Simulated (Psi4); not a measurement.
# M06-2X/6-31G(d) (spherical functions) run of Si2NH6Cl (SMILES N[SiH]([SiH3])Cl)

What is the vertical singlet–triplet gap of Si2NH6Cl at M06-2X/6-31G* (spherical functions)? 

The calculation is run with Psi4 1.11.

1 further run of the same task is left out (set aside as unsound or not needed). Runs told in other sessions of the task aren't counted.

## Step 1: The molecule

The species is Si2NH6Cl (10 atoms), meant as a singlet with charge 0. SMILES: `N[SiH]([SiH3])Cl`. The shape is that of a PBE0-D4/def2-TZVP optimisation. This is one conformer, not always the lowest.

Bond lengths: N1–Si2 1.706 Å, Si2–Si3 2.336 Å, Si2–Cl4 2.083 Å, N1–H5 1.008 Å, N1–H6 1.008 Å, Si2–H7 1.482 Å, Si3–H8 1.486 Å, Si3–H9 1.489 Å, Si3–H10 1.488 Å. Some angles: N1–Si2–Si3 109.4°, N1–Si2–Cl4 114.5°, Si3–Si2–Cl4 106.1°, N1–Si2–H7 107.1°, Si3–Si2–H7 114.7°, Cl4–Si2–H7 105.1°, Si2–N1–H5 120.5°, Si2–N1–H6 120.3°, Si2–Si3–H8 110.2°, Si2–Si3–H9 108.8°.

## Step 2: The energy at M06-2X/6-31G(d) (spherical functions)

The input, calc.inp:

```
memory 2200 mb

molecule {
  0 1
  N     -0.500400     1.640400    -0.476600
  Si    -0.088700     0.024400    -0.834700
  Si     0.678000    -1.030800     1.103600
  Cl    -1.669600    -1.135800    -1.538400
  H     -1.066800     1.857300     0.327900
  H     -0.657600     2.302300    -1.220500
  H      0.889100     0.060000    -1.948200
  H      0.872200    -2.482600     0.855100
  H     -0.336100    -0.853800     2.179500
  H      1.962900    -0.432600     1.555400
  symmetry c1
}

set {
  basis 6-31G*
  puream true
  e_convergence 1e-09
  d_convergence 1e-08
  scf_type pk
  dft_radial_points 99
  dft_spherical_points 590
}

E, wfn = energy('m06-2x', return_wfn=True)
oeprop(wfn, 'QUADRUPOLE', 'MAYER_INDICES', 'MULLIKEN_CHARGES')
print_variables()
```

Command:

```
$ psi4 -n 1 calc.inp calc.out
```

calc.out, cut to the lines that bear on the results:

```text
[...]
  Running in c1 symmetry.
[...]
  Nuclear repulsion =  274.285791659090762
[...]
  Multiplicity = 1
[...]
  Nalpha       = 29
  Nbeta        = 29
[...]
    Number of basis functions: 80
[...]
   @RKS iter   1: -1097.29627834957660   -3.25252e-01   7.18800e-03 DIIS/ADIIS
[...]
   @RKS iter  11: -1097.45252709750548   -2.27374e-12   4.86422e-09 DIIS
[...]
    Orbital Energies [Eh]
    ---------------------
    Doubly Occupied:
       1A   -102.619356     2A    -67.043466     3A    -66.991348
       4A    -14.752487     5A     -9.785467     6A     -7.505437
       7A     -7.501578     8A     -7.501437     9A     -5.587601
      10A     -5.546826    11A     -3.896476    12A     -3.894726
      13A     -3.894238    14A     -3.853825    15A     -3.853727
      16A     -3.853686    17A     -0.970946    18A     -0.905127
      19A     -0.642525    20A     -0.591229    21A     -0.575260
      22A     -0.483896    23A     -0.444674    24A     -0.413243
      25A     -0.409427    26A     -0.400920    27A     -0.375108
      28A     -0.342820    29A     -0.329881
[...]
  @RKS Final Energy: -1097.45252709750548
   => Energetics <=
    Nuclear Repulsion Energy =            274.2857916590907621
    One-Electron Energy =               -2063.0175612265593372
    Two-Electron Energy =                 728.8969818870484687
    DFT Exchange-Correlation Energy =     -37.6177394170853887
    Empirical Dispersion Energy =           0.0000000000000000
    VV10 Nonlocal Energy =                  0.0000000000000000
    Total Energy =                      -1097.4525270975054809
[...]
 Multipole Moments:
 ------------------------------------------------------------------------------------
     Multipole            Electronic (a.u.)      Nuclear  (a.u.)        Total (a.u.)
 ------------------------------------------------------------------------------------
 L = 1.  Multiply by 2.5417464519 to convert [e a0] to [Debye]
 Dipole X            :         -4.9205668            5.1239089            0.2033421
 Dipole Y            :         -2.4832161            3.3380572            0.8548411
 Dipole Z            :         -4.9481002            5.2462556            0.2981554
 Magnitude           :                                                    0.9278997
 L = 2.  Multiply by 1.3450342976 to convert [e a0^2] to [Debye ang]
 Quadrupole XX       :       -231.9287838          194.9011112          -37.0276726
 Quadrupole XY       :        -11.6770688            8.7796390           -2.8974298
[...]
  Mulliken Charges: (a.u.)
   Center  Symbol    Alpha    Beta     Spin     Total
       1     N     3.95149  3.95149  0.00000 -0.90299
       2    SI     6.73015  6.73015  0.00000  0.53970
       3    SI     6.92697  6.92697  0.00000  0.14606
       4    CL     8.64886  8.64886  0.00000 -0.29773
       5     H     0.32046  0.32046  0.00000  0.35908
       6     H     0.31829  0.31829  0.00000  0.36343
       7     H     0.52869  0.52869  0.00000 -0.05737
       8     H     0.52262  0.52262  0.00000 -0.04525
       9     H     0.52604  0.52604  0.00000 -0.05207
      10     H     0.52643  0.52643  0.00000 -0.05286
[...]
```

It took 21 s on 1 thread of AMD EPYC 9R45 (Zen 5), shared host; peak memory 1.5 GiB.

## Step 3: The triplet: energy and forces at UM06-2X/6-31G(d) (spherical functions)

The input, run_ase.py:

```python
import numpy as np
from ase.calculators.psi4 import Psi4
from ase import Atoms

atoms = Atoms(['N', 'Si', 'Si', 'Cl', 'H', 'H', 'H', 'H', 'H', 'H'], positions=[
    [-0.500400, 1.640400, -0.476600],
    [-0.088700, 0.024400, -0.834700],
    [0.678000, -1.030800, 1.103600],
    [-1.669600, -1.135800, -1.538400],
    [-1.066800, 1.857300, 0.327900],
    [-0.657600, 2.302300, -1.220500],
    [0.889100, 0.060000, -1.948200],
    [0.872200, -2.482600, 0.855100],
    [-0.336100, -0.853800, 2.179500],
    [1.962900, -0.432600, 1.555400],
])
calc = Psi4(atoms=atoms, method='m06-2x', basis='6-31G*', memory='2200MB', num_threads=1, charge=0, multiplicity=3, label='clh6nsi2', reference='uks')
calc.psi4.set_options({'puream': True, 'e_convergence': 1e-09, 'd_convergence': 1e-08, 'scf_type': 'pk', 'dft_radial_points': 99, 'dft_spherical_points': 590, 'maxiter': 100})
atoms.calc = calc

forces = atoms.get_forces()
print(f'energy: {atoms.get_potential_energy():.6f} eV')
print('forces / eV A^-1')
print(np.round(forces, 5))
```

Command:

```
$ python run_ase.py
```

clh6nsi2.dat, cut to the lines that bear on the results:

```text
[...]
  Running in c1 symmetry.
[...]
  Nuclear repulsion =  274.285791659090762
[...]
  Multiplicity = 3
[...]
  Nalpha       = 30
  Nbeta        = 28
[...]
    Number of basis functions: 80
[...]
   @UKS iter   1: -1097.02210589543984   -5.10791e-02   7.67811e-03 DIIS/ADIIS
[...]
   @UKS iter  28: -1097.21419530199910   -2.52385e-11   7.52440e-09 DIIS
[...]
   @S^2 Observed:                2.004638866E+00
[...]
  @UKS Final Energy: -1097.21419530199910
   => Energetics <=
    Nuclear Repulsion Energy =            274.2857916590907621
    One-Electron Energy =               -2061.5297221515688761
    Two-Electron Energy =                 727.6145098195963783
    DFT Exchange-Correlation Energy =     -37.5847746291174829
    Empirical Dispersion Energy =           0.0000000000000000
    VV10 Nonlocal Energy =                  0.0000000000000000
    Total Energy =                      -1097.2141953019990979
  UHF NO Occupations:
  HONO-2 :   28  A 1.9991984
  HONO-1 :   29  A 1.0000000
[...]
  -Total Gradient:
     Atom            X                  Y                   Z
    ------   -----------------  -----------------  -----------------
       1       -0.000470492467     0.001821366982    -0.008039281619
       2       -0.004477845765     0.003476568963     0.020252385511
       3       -0.004278537295     0.002089057838    -0.010484732654
       4       -0.004150985803     0.005869376217    -0.007160034233
       5        0.006405019821     0.002190064101    -0.006305494775
       6       -0.009708735159    -0.011572089771     0.011002975933
       7        0.002829474602    -0.007641222007     0.008596189447
       8        0.007927695269     0.003679378578     0.001317912529
       9        0.002285155611     0.007619466894    -0.014828605715
      10        0.003565816874    -0.007494139680     0.005596565958
[...]
```

Standard output:

```text
energy: -29856.719020 eV
forces / eV A^-1
[[ 0.02419 -0.09366  0.4134 ]
 [ 0.23026 -0.17877 -1.04142]
 [ 0.22001 -0.10742  0.53915]
 [ 0.21345 -0.30182  0.36818]
 [-0.32936 -0.11262  0.32424]
 [ 0.49924  0.59506 -0.5658 ]
 [-0.1455   0.39293 -0.44203]
 [-0.40766 -0.1892  -0.06777]
 [-0.11751 -0.39181  0.76252]
 [-0.18336  0.38536 -0.28779]]
```

Wall time 81 s (1 thread of AMD EPYC 9R45 (Zen 5), shared host); peak memory 1.6 GiB.

## Step 4: Results

Level: M06-2X/6-31G* (spherical functions).

```
                                        quantity           value
                           singlet: total energy  -1097.45253 Eh
                          singlet: dipole moment          2.36 D
                            singlet: HOMO energy        -8.98 eV
                            singlet: LUMO energy         0.94 eV
                          singlet: HOMO–LUMO gap         9.92 eV
                           triplet: total energy  -1097.21420 Eh
                          triplet: dipole moment          1.96 D
     triplet: HOMO energy (highest over α and β)        -2.64 eV
                                   triplet: ⟨S²⟩           2.005
               triplet: largest force on an atom      1.081 eV/Å
vertical energy of the triplet above the singlet        6.485 eV
```

In words: At this shape the triplet lies 6.49 eV (150 kcal/mol) above the singlet.
